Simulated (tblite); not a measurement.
# Si2F6 at IPEA1-xTB

Aim: the electronic atomisation energy of Si2F6 at IPEA1-xTB, from 3 runs. Input form: a Python script.

The results are computed with tblite 0.8.0.

8 further runs of the same task are left out: 8 set aside as unsound or not needed.

**1. The system as given**

Si2F6 has 8 atoms, charge 0, and is taken as a singlet. Geometry: relaxed at GFN2-xTB.

Bond lengths: Si1–F2 1.583 Å, Si1–F3 1.583 Å, Si1–F4 1.583 Å, Si1–Si5 2.247 Å, Si5–F6 1.583 Å, Si5–F7 1.583 Å, Si5–F8 1.583 Å. Some angles: F2–Si1–F3 104.2°, F2–Si1–F4 104.3°, F2–Si1–Si5 114.3°, F3–Si1–F4 104.3°, F3–Si1–Si5 114.2°, F4–Si1–Si5 114.3°, Si1–Si5–F6 114.3°, Si1–Si5–F7 114.2°, Si1–Si5–F8 114.3°, F6–Si5–F7 104.3°.

**2. Energy and gradient at IPEA1-xTB**

Contents of calc.py:

```python
"""IPEA1-xTB energy and gradient"""
import json
import numpy as np
from tblite.interface import Calculator

symbols = ["Si", "F", "F", "F", "Si", "F", "F", "F"]
numbers = np.array([14, 9, 9, 9, 14, 9, 9, 9])
positions = np.array([
    [-0.665430, 0.193790, 0.884440],
    [-1.972360, -0.698290, 0.924830],
    [-1.204630, 1.679100, 0.978780],
    [0.024500, -0.060890, 2.286040],
    [0.664860, -0.194180, -0.884650],
    [-0.098970, -0.280410, -2.268080],
    [1.774430, 0.910650, -1.117930],
    [1.477600, -1.549770, -0.803440],
]) / 0.5291772  # angstrom to bohr

calculator = Calculator("IPEA1-xTB", numbers, positions, charge=0, uhf=0)
calculator.set("verbosity", 0)
calculator.set("accuracy", 0.1)
calculator.add("spin-polarization", 1.0)
res = calculator.singlepoint()

print(f"Energy: {res.get('energy') * 627.5095:.8f} kcal/mol")
eps = np.atleast_2d(res.get("orbital-energies")) * 27.211386
occ = np.atleast_2d(res.get("orbital-occupations"))
filled = occ.sum(axis=0) if eps.shape[0] == 1 else occ[0]
homo = np.nonzero(filled > 0.5)[0].max()
print(f"HOMO {eps[0, homo]:.4f} eV")
if homo + 1 < eps.shape[1]:
    print(f"LUMO {eps[0, homo + 1]:.4f} eV, gap {eps[0, homo + 1] - eps[0, homo]:.4f} eV")
mu = res.get("dipole") * 2.541746
print(f"Dipole moment: {np.linalg.norm(mu):.4f} D, components " + " ".join(f"{c:.4f}" for c in mu))
q = res.get("charges")
g = res.get("gradient")
print("atom     charge      dE/dx        dE/dy        dE/dz   (Eh/bohr)")
for i, s in enumerate(symbols):
    print(f"{s:<2}{i + 1:<3} {q[i]:9.4f} {g[i, 0]:12.7f} {g[i, 1]:12.7f} {g[i, 2]:12.7f}")
print(f"gradient norm {np.linalg.norm(g):.6f} Eh/bohr")
out = {k: np.asarray(res.get(k)).tolist() for k in ("energy", "gradient", "charges", "dipole", "orbital-energies", "orbital-occupations")}
out.update(symbols=symbols, positions=(positions * 0.529177210903).tolist())
json.dump(out, open("results.json", "w"))
```

Run with:

```bash
$ python calc.py
```

What it wrote:

```text
Energy: -23042.84681684 kcal/mol
HOMO -13.0398 eV
LUMO -6.1297 eV, gap 6.9101 eV
Dipole moment: 0.0055 D, components -0.0048 -0.0023 -0.0016
atom     charge      dE/dx        dE/dy        dE/dz   (Eh/bohr)
Si1      0.4916    0.0137409   -0.0040610   -0.0181251
F 2     -0.1639   -0.0066591   -0.0024284    0.0032376
F 3     -0.1639   -0.0042606    0.0056922    0.0032521
F 4     -0.1638    0.0001052   -0.0000635    0.0078067
Si5      0.4916   -0.0138385    0.0038727    0.0180572
F 6     -0.1637   -0.0002471   -0.0008974   -0.0076691
F 7     -0.1640    0.0062809    0.0030194   -0.0036880
F 8     -0.1639    0.0048782   -0.0051341   -0.0028713
gradient norm 0.037808 Eh/bohr
```

Wall time 0.56 s (1 thread of Intel Xeon at 2.50GHz (Skylake/Cascade Lake), shared host).

**3. The F atom: the energy at IPEA1-xTB**

Contents of job.py:

```python
# IPEA1-xTB single point
import json
import numpy as np
from tblite.interface import Calculator

symbols = ["F"]
numbers = np.array([9])
positions = np.array([  # bohr
    [0.000000, 0.000000, 0.000000],
])

calculator = Calculator("IPEA1-xTB", numbers, positions, charge=0, uhf=1)
calculator.set("accuracy", 0.1)
calculator.add("spin-polarization", 1.0)
res = calculator.singlepoint()

print(f"total energy: {res.get('energy') * 627.5095:.8f} kcal/mol")
eps = np.atleast_2d(res.get("orbital-energies")) * 27.211386
occ = np.atleast_2d(res.get("orbital-occupations"))
filled = occ.sum(axis=0) if eps.shape[0] == 1 else occ[0]
homo = np.nonzero(filled > 0.5)[0].max()
print("  MO   occupation   energy/eV")
for i in range(max(0, homo - 4), min(eps.shape[1], homo + 5)):
    print(f"{i + 1:4d} {filled[i]:10.4f} {eps[0, i]:12.4f}")
mu = res.get("dipole") * 2.541746
print(f"|mu|: {np.linalg.norm(mu):.4f} D, components " + " ".join(f"{c:.4f}" for c in mu))
q = res.get("charges")
print("Charges:", " ".join(f"{s}{i + 1}={c:+.4f}" for i, (s, c) in enumerate(zip(symbols, q))))
out = {k: np.asarray(res.get(k)).tolist() for k in ("energy", "gradient", "charges", "dipole", "orbital-energies", "orbital-occupations")}
out.update(symbols=symbols, positions=(positions * 0.529177210903).tolist())
json.dump(out, open("results.json", "w"))
```

Run the same way, it converges to -5.24724 Eh (log not shown).

**4. The Si atom: the energy at IPEA1-xTB**

Contents of geom.xyz:

```xyz
1
start geometry
Si     0.000000     0.000000     0.000000
```

Contents of calc.py:

```python
import json
import numpy as np
from tblite.interface import Calculator
from tblite.interface import symbols_to_numbers

symbols = list(map(str, np.loadtxt("geom.xyz", skiprows=2, usecols=0, dtype=str, ndmin=1)))
numbers = np.array(symbols_to_numbers(symbols))
positions = np.loadtxt("geom.xyz", skiprows=2, usecols=(1, 2, 3), ndmin=2) / 0.52917721

xtb = Calculator("IPEA1-xTB", numbers, positions, charge=0, uhf=2)
xtb.set("accuracy", 0.1)
xtb.add("spin-polarization", 1.0)
res = xtb.singlepoint()

print(f"Total energy: {res.get('energy'):.8f} Eh")
eps = np.atleast_2d(res.get("orbital-energies")) * 27.211386
occ = np.atleast_2d(res.get("orbital-occupations"))
filled = occ.sum(axis=0) if eps.shape[0] == 1 else occ[0]
homo = np.nonzero(filled > 0.5)[0].max()
print(f"HOMO {eps[0, homo]:.4f} eV")
if homo + 1 < eps.shape[1]:
    print(f"LUMO {eps[0, homo + 1]:.4f} eV, gap {eps[0, homo + 1] - eps[0, homo]:.4f} eV")
mu = res.get("dipole") * 2.541746
print(f"Dipole moment: {np.linalg.norm(mu):.4f} D, components " + " ".join(f"{c:.4f}" for c in mu))
q = res.get("charges")
print("Charges:", " ".join(f"{s}{i + 1}={c:+.4f}" for i, (s, c) in enumerate(zip(symbols, q))))
out = {k: np.asarray(res.get(k)).tolist() for k in ("energy", "gradient", "charges", "dipole", "orbital-energies", "orbital-occupations")}
out.update(symbols=symbols, positions=(positions * 0.529177210903).tolist())
json.dump(out, open("results.json", "w"))
```

Run the same way, it converges to -1.65220 Eh (log not shown).

**5. What came out**

At IPEA1-xTB:

| quantity | value |
| --- | --- |
| molecule: total energy | -36.72111 Eh |
| molecule: dipole moment | 0.01 D |
| molecule: HOMO energy | -13.04 eV |
| molecule: LUMO energy | -6.13 eV |
| molecule: HOMO–LUMO gap | 6.91 eV |
| molecule: largest force on an atom | 1.188 eV/Å |
| F atom: total energy | -5.24724 Eh |
| F atom: dipole moment | 0.00 D |
| F atom: HOMO energy (as the program lists it) | -18.25 eV |
| F atom: LUMO energy (as the program lists it) | -6.97 eV |
| F atom: largest force on an atom | 0.000 eV/Å |
| Si atom: total energy | -1.65220 Eh |
| Si atom: dipole moment | 0.00 D |
| Si atom: HOMO energy (as the program lists it) | -8.34 eV |
| Si atom: LUMO energy (as the program lists it) | -3.14 eV |
| Si atom: largest force on an atom | 0.000 eV/Å |
| electronic atomisation energy | 52.607 eV |

**Reading.** Taking the molecule apart into free atoms costs 52.61 eV (1213 kcal/mol), before zero-point energy and without spin-orbit coupling. The largest force (molecule) is 1.19 eV/Å: the shape isn't a stationary point for this species at this level. Tight-binding and semi-empirical models aren't fitted to free atoms, so this value can be far from the true one.
